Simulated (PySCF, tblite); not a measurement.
# C₅H₁₀BFSi: geometry, infrared bands and NMR shifts

What infrared bands and NMR shifts should C₅H₁₀BFSi (`C=CB[SiH2]/C=C\CF`) show?

Computed with tblite 0.8.0 and PySCF 2.14.0, with density-fitted response routines of our own, on a single molecule in the gas phase. Atoms are numbered from 0 throughout.

**1. Starting geometry**

18 atoms, charge 0, multiplicity 1; geometry from: force field or distance geometry start.

Bonds of the start (Å): C0–C1 1.33, C1–B2 1.55, B2–Si3 1.97, Si3–C4 1.83, C4–C5 1.33, C5–C6 1.46, C6–F7 1.35, C0–H8 1.09, C0–H9 1.07, C1–H10 1.09, B2–H11 1.19, Si3–H12 1.48, Si3–H13 1.43, C4–H14 1.09, C5–H15 1.11, C6–H16 1.14, C6–H17 1.13.

**2. Optimising the geometry with GFN2-xTB**

What the job is given:

```
{"job": {"kind": "relax", "xc": "GFN2-xTB", "basis": "xTB"}, "charge": 0, "multiplicity": 1}
C      3.196400    -0.606600     0.860500
C      2.805800     0.266100    -0.068300
B      1.426400     0.975300    -0.054100
Si    -0.027700     0.174000    -1.115800
C     -1.027500    -1.001100    -0.137900
C     -2.212900    -0.737900     0.399200
C     -2.918500     0.539400     0.326300
F     -2.344600     1.558300    -0.340100
H      2.494400    -0.827500     1.658500
H      4.157000    -1.082500     0.832700
H      3.507600     0.487000    -0.866400
H      1.333500     2.144900     0.123100
H      0.683000    -0.687400    -2.094000
H     -0.719700     1.142600    -1.912500
H     -0.626900    -2.009200     0.004300
H     -2.696700    -1.556600     0.973100
H     -3.057800     0.909100     1.392500
H     -3.980500     0.318300     0.007400
```

Started as:

```bash
$ OMP_NUM_THREADS=1 python probes_run.py task.json out
```

One launch serves the whole session: the jobs run in the order shown.

Standard output:

```text
step      E/eV     max force
  0    -635.98879    2.919
  1    -636.17859    0.969
  2    -636.24553    0.794
  3    -636.31068    0.630
  4    -636.36664    0.517
  5    -636.38252    0.331
  6    -636.39959    0.277
  7    -636.41012    0.302
  8    -636.42056    0.285
  9    -636.42793    0.194
 10    -636.43376    0.175
 11    -636.43984    0.210
 12    -636.44526    0.227
 13    -636.44950    0.160
 14    -636.45248    0.097
 15    -636.45510    0.142
 16    -636.45765    0.134
 17    -636.45974    0.095
 18    -636.46147    0.104
 19    -636.46316    0.088
 20    -636.46486    0.103
 21    -636.46636    0.090
 22    -636.46756    0.094
 23    -636.46864    0.094
 24    -636.46980    0.082
 25    -636.47102    0.089
 26    -636.47217    0.087
 27    -636.47321    0.073
 28    -636.47421    0.076
 29    -636.47529    0.081
 30    -636.47662    0.111
 31    -636.47823    0.121
 32    -636.47992    0.089
 33    -636.48143    0.097
 34    -636.48276    0.089
 35    -636.48420    0.105
 36    -636.48596    0.113
 37    -636.48783    0.118
 38    -636.48940    0.097
 39    -636.49079    0.090
 40    -636.49244    0.092
 41    -636.49432    0.101
 42    -636.49601    0.091
 43    -636.49732    0.076
 44    -636.49850    0.090
 45    -636.49987    0.114
 46    -636.50134    0.127
 47    -636.50247    0.157
 48    -636.50344    0.068
 49    -636.50431    0.055
 50    -636.50567    0.084
 51    -636.50664    0.088
 52    -636.50768    0.054
 53    -636.50838    0.061
 54    -636.50930    0.080
 55    -636.51064    0.104
 56    -636.51242    0.116
 57    -636.51405    0.083
 58    -636.51523    0.071
 59    -636.51609    0.080
 60    -636.51691    0.141
 61    -636.51798    0.114
 62    -636.51922    0.060
 63    -636.51962    0.065
 64    -636.52042    0.062
 65    -636.52134    0.097
 66    -636.52256    0.099
 67    -636.52337    0.075
 68    -636.52390    0.072
 69    -636.52445    0.070
 70    -636.52519    0.074
 71    -636.52596    0.071
 72    -636.52653    0.048
 73    -636.52694    0.047
 74    -636.52740    0.056
 75    -636.52804    0.065
 76    -636.52872    0.068
 77    -636.52921    0.053
 78    -636.52957    0.042
 79    -636.52999    0.058
 80    -636.53060    0.077
 81    -636.53155    0.063
 82    -636.53221    0.061
 83    -636.53261    0.049
 84    -636.53308    0.048
 85    -636.53385    0.058
 86    -636.53506    0.094
 87    -636.53665    0.136
 88    -636.53767    0.164
 89    -636.54023    0.148
 90    -636.54219    0.108
 91    -636.54525    0.124
 92    -636.54580    0.102
 93    -636.54693    0.079
 94    -636.54811    0.076
 95    -636.54903    0.085
 96    -636.55008    0.082
 97    -636.55058    0.095
 98    -636.55128    0.063
 99    -636.55212    0.049
100    -636.55330    0.086
101    -636.55467    0.094
102    -636.55555    0.064
103    -636.55607    0.058
104    -636.55640    0.052
105    -636.55671    0.089
106    -636.55716    0.073
107    -636.55774    0.048
108    -636.55839    0.055
109    -636.55881    0.053
110    -636.55954    0.073
111    -636.56054    0.083
112    -636.56157    0.096
113    -636.56316    0.108
114    -636.56483    0.101
115    -636.56776    0.103
116    -636.56931    0.134
117    -636.57214    0.141
118    -636.57577    0.128
119    -636.57873    0.140
120    -636.58166    0.131
121    -636.58444    0.128
122    -636.58585    0.106
123    -636.58708    0.093
124    -636.58757    0.115
125    -636.58793    0.033
126    -636.58811    0.030
127    -636.58838    0.036
128    -636.58867    0.036
129    -636.58896    0.045
130    -636.58918    0.046
131    -636.58934    0.040
132    -636.58947    0.028
133    -636.58959    0.021
134    -636.58971    0.021
135    -636.58980    0.022
136    -636.58986    0.017
137    -636.58992    0.015
138    -636.58996    0.017
139    -636.59002    0.017
140    -636.59008    0.025
141    -636.59017    0.040
142    -636.59030    0.047
143    -636.59049    0.045
144    -636.59077    0.038
145    -636.59114    0.047
146    -636.59158    0.048
147    -636.59199    0.041
148    -636.59227    0.034
149    -636.59234    0.048
150    -636.59252    0.026
151    -636.59262    0.025
152    -636.59279    0.029
153    -636.59296    0.049
154    -636.59322    0.060
155    -636.59358    0.054
156    -636.59401    0.040
157    -636.59440    0.043
158    -636.59473    0.046
159    -636.59490    0.053
160    -636.59511    0.035
161    -636.59531    0.033
162    -636.59562    0.042
163    -636.59602    0.065
164    -636.59655    0.082
165    -636.59729    0.086
166    -636.59810    0.089
167    -636.59899    0.096
168    -636.59978    0.130
169    -636.60089    0.111
170    -636.60209    0.105
171    -636.60424    0.082
172    -636.60480    0.098
173    -636.60574    0.076
174    -636.60708    0.092
175    -636.60784    0.084
176    -636.60865    0.071
177    -636.60871    0.146
178    -636.60965    0.088
179    -636.61007    0.048
180    -636.61071    0.067
181    -636.61170    0.120
182    -636.61282    0.107
183    -636.61408    0.124
184    -636.61522    0.088
185    -636.61515    0.294
186    -636.61650    0.163
187    -636.61781    0.060
188    -636.61953    0.089
189    -636.62002    0.242
190    -636.62158    0.115
191    -636.62286    0.049
192    -636.62344    0.169
193    -636.62518    0.041
194    -636.62597    0.036
195    -636.62137    0.395
196    -636.62673    0.067
197    -636.62701    0.057
198    -636.62770    0.041
199    -636.62810    0.097
200    -636.62840    0.050
201    -636.62883    0.039
202    -636.62913    0.074
203    -636.62935    0.026
204    -636.62952    0.033
205    -636.62983    0.052
206    -636.63000    0.036
207    -636.63009    0.050
208    -636.63023    0.024
209    -636.63037    0.025
210    -636.63059    0.035
211    -636.63072    0.035
212    -636.63087    0.027
213    -636.63099    0.017
214    -636.63105    0.023
215    -636.63110    0.017
216    -636.63117    0.013
217    -636.63119    0.021
218    -636.63121    0.012
219    -636.63123    0.009
```

Along the way: (not every step is listed)

```tsv
step	energy from step 0 (eV)	largest force (eV/Å)
0	0.0000	2.9193
1	-0.1898	0.9690
2	-0.2567	0.7945
3	-0.3219	0.6298
4	-0.3778	0.5168
5	-0.3937	0.3307
6	-0.4108	0.2771
7	-0.4213	0.3015
8	-0.4318	0.2852
28	-0.4854	0.0756
48	-0.5146	0.0680
68	-0.5351	0.0724
88	-0.5489	0.1640
108	-0.5696	0.0552
128	-0.5999	0.0359
148	-0.6035	0.0338
168	-0.6110	0.1304
188	-0.6307	0.0887
208	-0.6414	0.0243
214	-0.6423	0.0231
215	-0.6423	0.0170
216	-0.6424	0.0129
217	-0.6424	0.0207
218	-0.6424	0.0116
219	-0.6424	0.0090
```

Distances of close pairs at the start and the end, largest changes first:

```tsv
bond	before (Å)	after (Å)	change (Å)
Si3–C4	1.827	1.900	+0.073
Si3–H13	1.432	1.475	+0.042
C6–H16	1.137	1.098	-0.039
C5–C6	1.461	1.495	+0.034
C6–H17	1.131	1.098	-0.033
C6–F7	1.346	1.374	+0.029
C5–H15	1.111	1.086	-0.025
B2–H11	1.187	1.175	-0.012
```

The end geometry stands in the next job.

**3. Vibrational analysis with GFN2-xTB**

What the job is given:

```
{"job": {"kind": "ir", "xc": "GFN2-xTB", "basis": "xTB"}, "charge": 0, "multiplicity": 1}
C      1.902244    -0.345854     1.146207
C      1.956922     0.783167     0.437775
B      1.468458     0.940419    -1.017484
Si    -0.001130    -0.102973    -1.793999
C     -0.945214    -1.227884    -0.588453
C     -1.636373    -0.866559     0.481434
C     -1.834639     0.526059     0.986465
F     -1.244186     1.482538     0.195450
H      1.473201    -1.247215     0.736796
H      2.305275    -0.430442     2.145013
H      2.425685     1.636460     0.922092
H      2.032466     1.726679    -1.683836
H      0.478149    -1.073059    -2.811668
H     -1.035789     0.675349    -2.499883
H     -0.910031    -2.289335    -0.799613
H     -2.139571    -1.592006     1.113296
H     -1.400704     0.638282     1.988830
H     -2.903520     0.772694     1.029921
```

Standard output:

```text
mode    cm-1     km/mol
  1      32.1      0.25
  2      34.1      2.18
  3      76.6      2.26
  4      83.7      4.48
  5     108.8      1.02
  6     148.0      5.20
  7     199.5      2.88
  8     287.0      6.31
  9     331.2      1.43
 10     373.9      8.14
 11     381.6     44.59
 12     510.3     11.90
 13     590.6     15.40
 14     613.7     24.11
 15     656.0     12.38
 16     671.7     25.58
 17     687.2     75.86
 18     715.0     68.68
 19     774.3    219.20
 20     820.1    228.18
 21     917.3     10.63
 22     928.6      8.76
 23     931.6     33.61
 24     946.3      0.39
 25     977.3      8.51
 26     988.1     13.12
 27    1031.6     19.96
 28    1066.3     48.12
 29    1148.3     32.90
 30    1201.7      3.71
 31    1209.3      3.75
 32    1296.6      1.09
 33    1322.6      4.56
 34    1337.2      1.91
 35    1416.1      5.40
 36    1429.3      3.17
 37    1634.4     17.72
 38    1693.1     28.42
 39    2079.6    420.26
 40    2165.7    301.96
 41    2608.1    147.12
 42    2898.8     26.47
 43    2918.4     37.21
 44    2999.3     53.81
 45    3002.9     52.80
 46    3039.4     51.34
 47    3069.1     31.79
 48    3097.4     51.23
```

Which atoms move in the most intense modes:

```tsv
cm⁻¹	km/mol	atoms
687	75.9	H11 25 %, B2 25 %, H13 15 %
715	68.7	C4 25 %, H13 20 %, C5 10 %
774	219.2	Si3 25 %, H12 24 %, C4 18 %
820	228.2	H13 49 %, H12 46 %
2080	420.3	H12 95 %
2166	302.0	H13 96 %
2608	147.1	H11 92 %
2999	53.8	H10 92 %
```

**4. Nuclear shieldings: PBE0/pcSseg-1**

The job, as its differences from that of step 3:

```diff
@@ -1,2 +1,2 @@
-{"job": {"kind": "ir", "xc": "GFN2-xTB", "basis": "xTB"}, "charge": 0, "multiplicity": 1}
+{"job": {"kind": "nmr", "xc": "PBE0", "basis": "pcSseg-1"}, "charge": 0, "multiplicity": 1}
 C      1.902244    -0.345854     1.146207
```

With the program's defaults for keys left out, this is: GIAO PBE0/pcSseg-1 NMR shielding, non-relativistic, gas phase.

Standard output:

```text
coarse grid: 15432 points
cycle   1  E = -609.9913235117  dE =  7.015e-01  |g| = 5.488e-01  |ddm| = 3.718e+00
cycle   2  E = -609.9474707692  dE =  4.385e-02  |g| = 7.435e-01  |ddm| = 1.052e+00
cycle   3  E = -610.0554300702  dE = -1.080e-01  |g| = 1.010e-01  |ddm| = 6.553e-01
cycle   4  E = -610.0573227113  dE = -1.893e-03  |g| = 4.269e-02  |ddm| = 1.009e-01
cycle   5  E = -610.0577826156  dE = -4.599e-04  |g| = 1.027e-02  |ddm| = 4.591e-02
cycle   6  E = -610.0578064351  dE = -2.382e-05  |g| = 3.735e-03  |ddm| = 1.132e-02
cycle   7  E = -610.0578095245  dE = -3.089e-06  |g| = 4.883e-04  |ddm| = 3.803e-03
final grid: 144504 points
cycle   8  E = -610.1111828432  dE = -3.971e-05  |g| = 8.535e-03  |ddm| = 2.806e-02
cycle   9  E = -610.1111749395  dE =  7.904e-06  |g| = 1.072e-02  |ddm| = 1.635e-02
cycle  10  E = -610.1112009665  dE = -2.603e-05  |g| = 1.218e-03  |ddm| = 8.994e-03
cycle  11  E = -610.1112012353  dE = -2.688e-07  |g| = 3.542e-04  |ddm| = 1.224e-03
cycle  12  E = -610.1112012610  dE = -2.570e-08  |g| = 1.152e-04  |ddm| = 3.663e-04
cycle  13  E = -610.1112012641  dE = -3.084e-09  |g| = 3.281e-05  |ddm| = 1.206e-04
cycle  14  E = -610.1112012644  dE = -2.419e-10  |g| = 7.097e-06  |ddm| = 3.956e-05
converged SCF energy = -610.1112012644

GIAO shielding tensors (ppm)
atom      isotropic    diamagn.    paramagn.     s11        s22        s33       span
  0 C       35.768     258.509    -222.740    -75.927     19.120    164.112    240.039
  1 C       31.482     257.667    -226.186    -94.917     14.633    174.729    269.646
  2 B        7.082     195.846    -188.764    -87.018    -23.451    131.715    218.733
  3 Si     431.570     881.284    -449.714    386.495    427.045    481.171     94.676
  4 C       57.383     260.620    -203.237    -59.134     45.848    185.434    244.568
  5 C       36.814     258.986    -222.171    -83.931     52.139    142.235    226.166
  6 C       97.008     241.295    -144.287     63.369     79.419    148.236     84.867
  7 F      422.641     479.095     -56.454    378.293    439.556    450.074     71.781
  8 H       25.228      34.873      -9.645     20.739     26.052     28.893      8.154
  9 H       24.940      30.488      -5.549     21.477     26.375     26.967      5.491
 10 H       23.887      30.313      -6.426     20.488     24.525     26.648      6.159
 11 H       22.805      29.800      -6.995     14.526     26.529     27.360     12.834
 12 H       27.364      28.999      -1.636     23.659     26.383     32.048      8.390
 13 H       27.005      28.946      -1.941     23.658     25.868     31.488      7.830
 14 H       25.299      31.568      -6.269     23.640     24.934     27.323      3.683
 15 H       25.271      30.871      -5.600     23.571     24.596     27.645      4.074
 16 H       26.362      29.838      -3.476     23.478     25.091     30.517      7.039
 17 H       26.241      27.360      -1.119     22.107     25.446     31.169      9.063
```

Wall time 60 s (1 thread of Arm Neoverse N1, shared host); peak memory 0.9 GiB.

The references, computed at this level on geometries of the same kind, shield at (ppm): ¹H TMS 31.72, ¹³C TMS 186.9, ²⁹Si TMS 349.2, ¹⁹F CFCl3 170.9, ¹¹B BF3·OEt2 100.1. Their shielding less the atom's gives the shift. The references are single molecules in the gas phase, so shifts against H2O, NH3, PH3, H3PO4 or CFCl3 are not on the usual liquid scales and can be off by tens of ppm. Atoms listed in one row are averaged.

```tsv
atoms	environment	σ (ppm)	δ (ppm)	δ scaled to CDCl3
C1	alkene CH	31.5	155.4	149.8
C0	terminal =CH2 carbon	35.8	151.2	145.6
C5	alkene CH	36.8	150.1	144.6
C4	alkene CH	57.4	129.5	124.5
C6	allylic sp3 CH2 bonded to F	97.0	89.9	85.8
H11	hydrogen on a boron bonded to C, Si	22.80	8.91	–
H10	hydrogen on an alkene CH	23.89	7.83	7.49
H9	hydrogen on a terminal =CH2 carbon	24.94	6.78	6.49
H8	hydrogen on a terminal =CH2 carbon	25.23	6.49	6.22
H15	hydrogen on an alkene CH	25.27	6.45	6.18
H14	hydrogen on an alkene CH	25.30	6.42	6.16
H16, H17	hydrogen on an allylic sp3 CH2 bonded to F	26.30	5.42	5.21
H12, H13	hydrogen on a silicon bonded to C, B	27.18	4.53	–
B2	boron bonded to C, Si, H	7.1	93.0	–
Si3	silicon bonded to C, B, 2 H	431.6	-82.4	–
F7	fluorine on an sp3 carbon	422.6	-251.7	–
```

The scaled column applies a straight-line fit of computed shieldings to shifts measured in CDCl3, and one for carbons that bear F (root-mean-square error 0.16 ppm for H, 1.9 ppm for C).

Charges from the same density, by scheme (e):

```tsv
atoms	Mulliken	IAO	Hirshfeld	ESP fit
C0	-0.14	-0.23	-0.06	-0.28
C1	-0.39	-0.25	-0.11	-0.22
B2	0.05	-0.11	0.08	0.24
Si3	0.52	0.58	0.23	0.27
C4	-0.43	-0.42	-0.14	-0.27
C5	-0.23	-0.15	-0.05	-0.16
C6	0.21	0.03	0.03	0.12
F7	-0.33	-0.31	-0.08	-0.21
```

Mayer bond orders: C0–C1 1.91, C1–B2 1.04, B2–Si3 0.95, Si3–C4 0.85, C4–C5 1.96, C5–C6 1.04, C6–F7 0.87.

**5. Outcome**

| quantity | value |
| --- | --- |
| strongest single infrared mode (GFN2-xTB) | 2080 cm⁻¹, 420 km/mol |
| zero-point energy (GFN2-xTB) | 82.1 kcal/mol |
| ¹³C shifts against TMS (PBE0/pcSseg-1) | 155.4, 151.2, 150.1, 129.5, 89.9 ppm |
| ¹H shifts against TMS (PBE0/pcSseg-1, means over atoms taken as alike) | 8.91, 7.83, 6.78, 6.49, 6.45, 6.42, 5.42, 4.53 ppm |
| ¹¹B shifts against BF3·OEt2 (PBE0/pcSseg-1) | 93.0 ppm |
| ²⁹Si shifts against TMS (PBE0/pcSseg-1) | -82.4 ppm |
| ¹⁹F shifts against CFCl3 (PBE0/pcSseg-1) | -251.7 ppm |

The optimisation took 219 steps and gained 0.642 eV; among the close pairs (by a distance rule), Si3–C4 changed most, from 1.827 to 1.900 Å. No mode is imaginary among the 48: a minimum at this level. The strongest single mode, at 2080 cm⁻¹, moves mainly H12. GFN2-xTB is a fitted tight-binding method: band positions and strengths are rough. Its intensities can rank the bands wrongly. At PBE0/pcSseg-1: Shielding is most anisotropic at C1 (span 270 ppm, paramagnetic term -226 ppm).
